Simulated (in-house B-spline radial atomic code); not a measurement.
**Ts³⁺: excited configurations**

Wanted: excitation energies of Ts³⁺ as differences of total energies (ΔSCF).

The numbers are computed with in-house B-spline radial atomic code version 1 (scalar-relativistic (spin-free one-electron X2C) BP86, spin-polarised, spherical fractional occupations, Fermi nucleus, basis-set limit), except any that are marked as measured or tabulated.

## 1. What is computed

* element: tennessine (Z = 117)
* charge: +3
* electrons: 114
* configuration: [Rn] 5f14 6d10 7s2 7p2
* Hamiltonian: scalar-relativistic (X2C)
* nucleus: Fermi, rms radius 6.129 fm

Outer shells as boxes (Hund's rule):

[Rn] 5f14 6d10 7s2 7p2
```
[Rn] core
5f [↑↓][↑↓][↑↓][↑↓][↑↓][↑↓][↑↓]
6d [↑↓][↑↓][↑↓][↑↓][↑↓]
7s [↑↓]
7p [↑ ][↑ ][  ]
```

Where spins are not typed, each open shell is filled with up spins first.

The configuration is taken from the isoelectronic series, and need not be the lowest at this charge.

Settings of the run:

```ini
Z = 117
electrons = 114.0
configuration = [Rn] 5f14 6d10 7s2 7p2
hamiltonian = x2c
method = b88,p86
spin_polarised = True
nucleus = fermi
rms_radius = 6.128898200322215
mass_number = 294
atomic_mass = 294.21084
speed_of_light = 137.035999084
```

From the earlier run of the reference: total energy -53053.323859 hartree. Levels, eight at most:

| orbital | occupation | energy (eV) | <r> (bohr) |
| --- | --- | --- | --- |
| 5f down | 7 | -167.01 | 0.6263 |
| 6p up | 3 | -133.38 | 1.015 |
| 6p down | 3 | -133.27 | 1.014 |
| 6d up | 5 | -58.614 | 1.344 |
| 6d down | 5 | -58.242 | 1.334 |
| 7s up | 1 | -51.371 | 1.825 |
| 7s down | 1 | -50.274 | 1.808 |
| 7p up | 2 | -31.073 | 2.416 |

## 2. 1s2 2s2 2p6 3s2 3p6 3d10 4s2 4p6 4d10 4f14 5s2 5p6 5d10 5f14 6s2 6p6 6d5,4 7s2 7p0,2 8f1,0

In configurations, two counts after a shell (as in p1,2) give the electrons with spin up and with spin down.

The settings differ from step 1 so:

```diff
@@ -2,3 +2,3 @@
 electrons = 114.0
-configuration = [Rn] 5f14 6d10 7s2 7p2
+configuration = 1s2 2s2 2p6 3s2 3p6 3d10 4s2 4p6 4d10 4f14 5s2 5p6 5d10 5f14 6s2 6p6 6d5,4 7s2 7p0,2 8f1,0
 hamiltonian = x2c
```

The program writes no log. Results of the run, from its result record (rounded, main fields):

```text
status: converged
scf [iteration, energy, orbital gradient]:
  - [1, -53036.0725319, 3.9]
  - [2, -53049.2432723, 0.409]
  - [3, -53051.0133537, 0.17]
  - [4, -53051.1776485, 0.0673]
  - [5, -53051.1936212, 0.0167]
  - [6, -53051.1960299, 0.00229]
  - [7, -53051.1960953, 0.000192]
  - [8, -53051.1960967, 6.98e-05]
  - [9, -53051.196097, 1.99e-05]
  - [10, -53051.1960971, 3.47e-06]
  - [11, -53051.1960971, 2.49e-07]
energy [hartree]: {"total": -53051.1960971, "kinetic": 79963.1312794, "nuclear": -150740.840451, "coulomb": 18521.2134842, "xc": -794.70040932}
orbitals [hartree, bohr; first row names the columns]:
  - ["name", "occ", "eps", "<r>"]
  - ["1s up", 1.0, -7929.9551, 0.0078911]
  - ["1s down", 1.0, -7929.9567, 0.0078911]
  - ["2s up", 1.0, -1651.5187, 0.036407]
  - ["2s down", 1.0, -1651.517, 0.036407]
  - ["2p up", 3.0, -1223.3131, 0.037832]
  - ["2p down", 3.0, -1223.3119, 0.037832]
  - ["3s up", 1.0, -449.053, 0.098255]
  - ["3s down", 1.0, -449.05269, 0.098255]
  - ["3p up", 3.0, -335.35321, 0.10837]
  - ["3p down", 3.0, -335.35294, 0.10837]
  - ["3d up", 5.0, -263.16309, 0.10239]
  - ["3d down", 5.0, -263.16197, 0.10239]
  - ["4s up", 1.0, -132.68491, 0.21124]
  - ["4s down", 1.0, -132.68389, 0.21124]
  - ["4p up", 3.0, -95.790762, 0.23872]
  - ["4p down", 3.0, -95.790088, 0.23872]
  - ["4d up", 5.0, -68.880623, 0.24988]
  - ["4d down", 5.0, -68.879674, 0.24988]
  - ["4f up", 7.0, -46.402728, 0.23645]
  - ["4f down", 7.0, -46.40178, 0.23645]
  - ["5s up", 1.0, -37.398386, 0.41487]
  - ["5s down", 1.0, -37.39587, 0.41487]
  - ["5p up", 3.0, -24.890818, 0.48093]
  - ["5p down", 3.0, -24.888556, 0.48095]
  - ["5d up", 5.0, -15.035324, 0.54466]
  - ["5d down", 5.0, -15.033625, 0.54465]
  - ["5f up", 7.0, -6.6092137, 0.62591]
  - ["5f down", 7.0, -6.6063974, 0.62559]
  - ["6s up", 1.0, -8.9873286, 0.82356]
  - ["6s down", 1.0, -8.9796366, 0.82282]
  - ["6p up", 3.0, -5.3526813, 1.01]
  - ["6p down", 3.0, -5.335661, 1.0099]
  - ["6d up", 5.0, -2.5581282, 1.3094]
  - ["6d down", 4.0, -2.5475369, 1.3203]
  - ["7s up", 1.0, -2.1952395, 1.7563]
  - ["7s down", 1.0, -2.2216576, 1.7782]
  - ["7p down", 2.0, -1.4102527, 2.2968]
  - ["8f up", 1.0, -0.2554242, 9.3851]
sum_r [bohr^k]: {"-1": 1418.862, "1": 64.82024, "2": 157.0155}
energy_minus_base [hartree]: 2.1277622
```

Run time: 0.25 s. Hardware: 1 thread, shared host.

energy_minus_base is the energy less that of the reference run.

## 3. Configuration 1s2 2s2 2p6 3s2 3p6 3d10 4s2 4p6 4d10 4f14 5s2 5p6 5d10 5f14 6s2 6p6 6d10 7s0,1 7p0,2 8p1,0

Settings of the run:

```ini
Z = 117
electrons = 114.0
configuration = 1s2 2s2 2p6 3s2 3p6 3d10 4s2 4p6 4d10 4f14 5s2 5p6 5d10 5f14 6s2 6p6 6d10 7s0,1 7p0,2 8p1,0
hamiltonian = x2c
method = b88,p86
spin_polarised = True
nucleus = fermi
rms_radius = 6.128898200322215
mass_number = 294
atomic_mass = 294.21084
speed_of_light = 137.035999084
```

Result record:

```text
status: converged
scf [iteration, energy, orbital gradient]:
  - [1, -53037.1631179, 3.9]
  - [2, -53049.9797745, 0.407]
  - [3, -53051.7329005, 0.169]
  - [4, -53051.8894395, 0.0673]
  - [5, -53051.904414, 0.0167]
  - [6, -53051.9068668, 0.00231]
  - [7, -53051.9069448, 0.000293]
  - [8, -53051.9069471, 6.14e-05]
  - [9, -53051.9069472, 1.35e-05]
  - [10, -53051.9069472, 1.35e-06]
  - [11, -53051.9069472, 9.8e-08]
energy [hartree]: {"total": -53051.9069472, "kinetic": 79960.8546372, "nuclear": -150762.728719, "coulomb": 18544.9679271, "xc": -795.000792408}
orbitals [hartree, bohr; first row names the columns]:
  - ["name", "occ", "eps", "<r>"]
  - ["1s up", 1.0, -7929.7433, 0.0078911]
  - ["1s down", 1.0, -7929.7477, 0.0078911]
  - ["2s up", 1.0, -1651.2929, 0.036407]
  - ["2s down", 1.0, -1651.2946, 0.036407]
  - ["2p up", 3.0, -1223.0866, 0.037832]
  - ["2p down", 3.0, -1223.0882, 0.037832]
  - ["3s up", 1.0, -448.83036, 0.098256]
  - ["3s down", 1.0, -448.83191, 0.098256]
  - ["3p up", 3.0, -335.13088, 0.10837]
  - ["3p down", 3.0, -335.13234, 0.10837]
  - ["3d up", 5.0, -262.93944, 0.1024]
  - ["3d down", 5.0, -262.94076, 0.1024]
  - ["4s up", 1.0, -132.46461, 0.21124]
  - ["4s down", 1.0, -132.46653, 0.21124]
  - ["4p up", 3.0, -95.570972, 0.23872]
  - ["4p down", 3.0, -95.573026, 0.23873]
  - ["4d up", 5.0, -68.660609, 0.24989]
  - ["4d down", 5.0, -68.662803, 0.24989]
  - ["4f up", 7.0, -46.182851, 0.23646]
  - ["4f down", 7.0, -46.184928, 0.23646]
  - ["5s up", 1.0, -37.180374, 0.41489]
  - ["5s down", 1.0, -37.183544, 0.41489]
  - ["5p up", 3.0, -24.673935, 0.48095]
  - ["5p down", 3.0, -24.677117, 0.48097]
  - ["5d up", 5.0, -14.818885, 0.54469]
  - ["5d down", 5.0, -14.823015, 0.54475]
  - ["5f up", 7.0, -6.3936545, 0.62614]
  - ["5f down", 7.0, -6.3988718, 0.62629]
  - ["6s up", 1.0, -8.773861, 0.82402]
  - ["6s down", 1.0, -8.7813198, 0.82414]
  - ["6p up", 3.0, -5.1462124, 1.0118]
  - ["6p down", 3.0, -5.1565604, 1.0139]
  - ["6d up", 5.0, -2.3673047, 1.3177]
  - ["6d down", 5.0, -2.3986712, 1.3324]
  - ["7s down", 1.0, -2.1026376, 1.7906]
  - ["7p down", 2.0, -1.305542, 2.3246]
  - ["8p up", 1.0, -0.56957817, 4.7767]
sum_r [bohr^k]: {"-1": 1419.037, "1": 59.97238, "2": 82.73808}
energy_minus_base [hartree]: 1.41691209
```

It took 0.25 s on 1 thread, shared host.

## 4. Configuration 1s2 2s2 2p6 3s2 3p6 3d10 4s2 4p6 4d10 4f14 5s2 5p6 5d10 5f7,6 6s2 6p6 6d10 7s2 7p2,0 7f0,1

Settings of the run:

```ini
Z = 117
electrons = 114.0
configuration = 1s2 2s2 2p6 3s2 3p6 3d10 4s2 4p6 4d10 4f14 5s2 5p6 5d10 5f7,6 6s2 6p6 6d10 7s2 7p2,0 7f0,1
hamiltonian = x2c
method = b88,p86
spin_polarised = True
nucleus = fermi
rms_radius = 6.128898200322215
mass_number = 294
atomic_mass = 294.21084
speed_of_light = 137.035999084
```

Result record:

```text
status: converged
scf [iteration, energy, orbital gradient]:
  - [1, -53030.5733753, 3.9]
  - [2, -53044.3510454, 0.388]
  - [3, -53046.9678424, 0.171]
  - [4, -53047.1572239, 0.0681]
  - [5, -53047.1763979, 0.0192]
  - [6, -53047.1790556, 0.00256]
  - [7, -53047.1791206, 0.000187]
  - [8, -53047.1791218, 7.18e-05]
  - [9, -53047.179122, 6.99e-06]
  - [10, -53047.179122, 8.61e-07]
energy [hartree]: {"total": -53047.179122, "kinetic": 79961.4525143, "nuclear": -150705.568343, "coulomb": 18491.0092883, "xc": -794.072581386}
orbitals [hartree, bohr; first row names the columns]:
  - ["name", "occ", "eps", "<r>"]
  - ["1s up", 1.0, -7930.2665, 0.0078912]
  - ["1s down", 1.0, -7930.265, 0.0078912]
  - ["2s up", 1.0, -1651.8537, 0.036408]
  - ["2s down", 1.0, -1651.8525, 0.036408]
  - ["2p up", 3.0, -1223.65, 0.037832]
  - ["2p down", 3.0, -1223.6483, 0.037832]
  - ["3s up", 1.0, -449.43693, 0.098257]
  - ["3s down", 1.0, -449.42457, 0.098256]
  - ["3p up", 3.0, -335.73854, 0.10837]
  - ["3p down", 3.0, -335.72445, 0.10837]
  - ["3d up", 5.0, -263.54646, 0.1024]
  - ["3d down", 5.0, -263.5346, 0.10239]
  - ["4s up", 1.0, -133.0499, 0.21122]
  - ["4s down", 1.0, -133.04077, 0.21122]
  - ["4p up", 3.0, -96.14897, 0.2387]
  - ["4p down", 3.0, -96.141715, 0.2387]
  - ["4d up", 5.0, -69.237073, 0.24985]
  - ["4d down", 5.0, -69.228981, 0.24983]
  - ["4f up", 7.0, -46.768778, 0.23638]
  - ["4f down", 7.0, -46.75649, 0.23637]
  - ["5s up", 1.0, -37.730283, 0.4146]
  - ["5s down", 1.0, -37.699956, 0.41451]
  - ["5p up", 3.0, -25.200373, 0.48018]
  - ["5p down", 3.0, -25.16376, 0.4801]
  - ["5d up", 5.0, -15.315948, 0.54279]
  - ["5d down", 5.0, -15.277427, 0.54278]
  - ["5f up", 7.0, -6.8508972, 0.62002]
  - ["5f down", 6.0, -6.8136234, 0.62039]
  - ["6s up", 1.0, -9.1220448, 0.81746]
  - ["6s down", 1.0, -9.0946845, 0.81821]
  - ["6p up", 3.0, -5.4125326, 1.0002]
  - ["6p down", 3.0, -5.3951877, 1.0007]
  - ["6d up", 5.0, -2.5618189, 1.2992]
  - ["6d down", 5.0, -2.5431301, 1.2925]
  - ["7s up", 1.0, -2.1910235, 1.76]
  - ["7s down", 1.0, -2.1465495, 1.7433]
  - ["7p up", 2.0, -1.3637655, 2.2811]
  - ["7f down", 1.0, -0.3741668, 5.7862]
sum_r [bohr^k]: {"-1": 1418.564, "1": 61.49781, "2": 96.07748}
energy_minus_base [hartree]: 6.14473732
```

It took 0.23 s on 1 thread, shared host.

## 5. Configuration 1s2 2s2 2p6 3s2 3p6 3d10 4s2 4p6 4d10 4f14 5s2 5p6 5d10 5f14 6s2 6p6 6d10 7s1,0 7p0,2 8d1,0

Settings of the run:

```ini
Z = 117
electrons = 114.0
configuration = 1s2 2s2 2p6 3s2 3p6 3d10 4s2 4p6 4d10 4f14 5s2 5p6 5d10 5f14 6s2 6p6 6d10 7s1,0 7p0,2 8d1,0
hamiltonian = x2c
method = b88,p86
spin_polarised = True
nucleus = fermi
rms_radius = 6.128898200322215
mass_number = 294
atomic_mass = 294.21084
speed_of_light = 137.035999084
```

Result record:

```text
status: converged
scf [iteration, energy, orbital gradient]:
  - [1, -53036.9591538, 3.9]
  - [2, -53049.7802594, 0.407]
  - [3, -53051.503369, 0.169]
  - [4, -53051.6568242, 0.0673]
  - [5, -53051.6712789, 0.0166]
  - [6, -53051.6736915, 0.00229]
  - [7, -53051.6737702, 0.000318]
  - [8, -53051.6737729, 5.17e-05]
  - [9, -53051.673773, 4.72e-06]
  - [10, -53051.673773, 4.16e-07]
energy [hartree]: {"total": -53051.673773, "kinetic": 79960.6009795, "nuclear": -150756.238753, "coulomb": 18538.8760594, "xc": -794.912059287}
orbitals [hartree, bohr; first row names the columns]:
  - ["name", "occ", "eps", "<r>"]
  - ["1s up", 1.0, -7929.8021, 0.0078911]
  - ["1s down", 1.0, -7929.8005, 0.0078911]
  - ["2s up", 1.0, -1651.3488, 0.036407]
  - ["2s down", 1.0, -1651.3482, 0.036407]
  - ["2p up", 3.0, -1223.1421, 0.037832]
  - ["2p down", 3.0, -1223.1423, 0.037832]
  - ["3s up", 1.0, -448.88553, 0.098256]
  - ["3s down", 1.0, -448.88548, 0.098256]
  - ["3p up", 3.0, -335.18596, 0.10837]
  - ["3p down", 3.0, -335.186, 0.10837]
  - ["3d up", 5.0, -262.99444, 0.1024]
  - ["3d down", 5.0, -262.99437, 0.1024]
  - ["4s up", 1.0, -132.51981, 0.21124]
  - ["4s down", 1.0, -132.51979, 0.21124]
  - ["4p up", 3.0, -95.626255, 0.23873]
  - ["4p down", 3.0, -95.626162, 0.23872]
  - ["4d up", 5.0, -68.715967, 0.24989]
  - ["4d down", 5.0, -68.715801, 0.24989]
  - ["4f up", 7.0, -46.238147, 0.23646]
  - ["4f down", 7.0, -46.237997, 0.23646]
  - ["5s up", 1.0, -37.235779, 0.41489]
  - ["5s down", 1.0, -37.236083, 0.41488]
  - ["5p up", 3.0, -24.729431, 0.48096]
  - ["5p down", 3.0, -24.729413, 0.48095]
  - ["5d up", 5.0, -14.874811, 0.5447]
  - ["5d down", 5.0, -14.874653, 0.54472]
  - ["5f up", 7.0, -6.4498267, 0.6262]
  - ["5f down", 7.0, -6.4499209, 0.62618]
  - ["6s up", 1.0, -8.8302007, 0.82415]
  - ["6s down", 1.0, -8.8313262, 0.82396]
  - ["6p up", 3.0, -5.205065, 1.013]
  - ["6p down", 3.0, -5.2034433, 1.0126]
  - ["6d up", 5.0, -2.4366448, 1.323]
  - ["6d down", 5.0, -2.4347663, 1.3282]
  - ["7s up", 1.0, -2.1131548, 1.7752]
  - ["7p down", 2.0, -1.3352739, 2.3304]
  - ["8d up", 1.0, -0.39470405, 6.3596]
sum_r [bohr^k]: {"-1": 1418.982, "1": 61.55645, "2": 102.5628}
energy_minus_base [hartree]: 1.65008627
```

Wall time 0.24 s (1 thread, shared host).

## 6. The excitation energies

| net move | configuration | 2|M_S|+1 | energy above the reference (eV) | largest <r> (bohr) |
| --- | --- | --- | --- | --- |
| 7s → 8p, spins typed | 1s2 2s2 2p6 3s2 3p6 3d10 4s2 4p6 4d10 4f14 5s2 5p6 5d10 5f14 6s2 6p6 6d10 7s0,1 7p0,2 8p1,0 | 3 | 38.556 | 4.78 |
| 7s → 8d, spins typed | 1s2 2s2 2p6 3s2 3p6 3d10 4s2 4p6 4d10 4f14 5s2 5p6 5d10 5f14 6s2 6p6 6d10 7s1,0 7p0,2 8d1,0 | 1 | 44.901 | 6.36 |
| 6d → 8f, spins typed | 1s2 2s2 2p6 3s2 3p6 3d10 4s2 4p6 4d10 4f14 5s2 5p6 5d10 5f14 6s2 6p6 6d5,4 7s2 7p0,2 8f1,0 | 1 | 57.899 | 9.39 |
| 5f → 7f, spins typed | 1s2 2s2 2p6 3s2 3p6 3d10 4s2 4p6 4d10 4f14 5s2 5p6 5d10 5f7,6 6s2 6p6 6d10 7s2 7p2,0 7f0,1 | 3 | 167.21 | 5.79 |

What this shows: The lowest of them is 7s → 8p, spins typed at 38.556 eV and the highest 5f → 7f, spins typed at 167.21 eV. 2 of them lie more than 60 % above minus the reference's highest level (31.073 eV), in the range where a state can decay by emitting an electron. The reference has 2|M_S|+1 = 3; 2 of the configurations differ from it in spin. These are spherical averages at the typed spins, not spectroscopic levels.
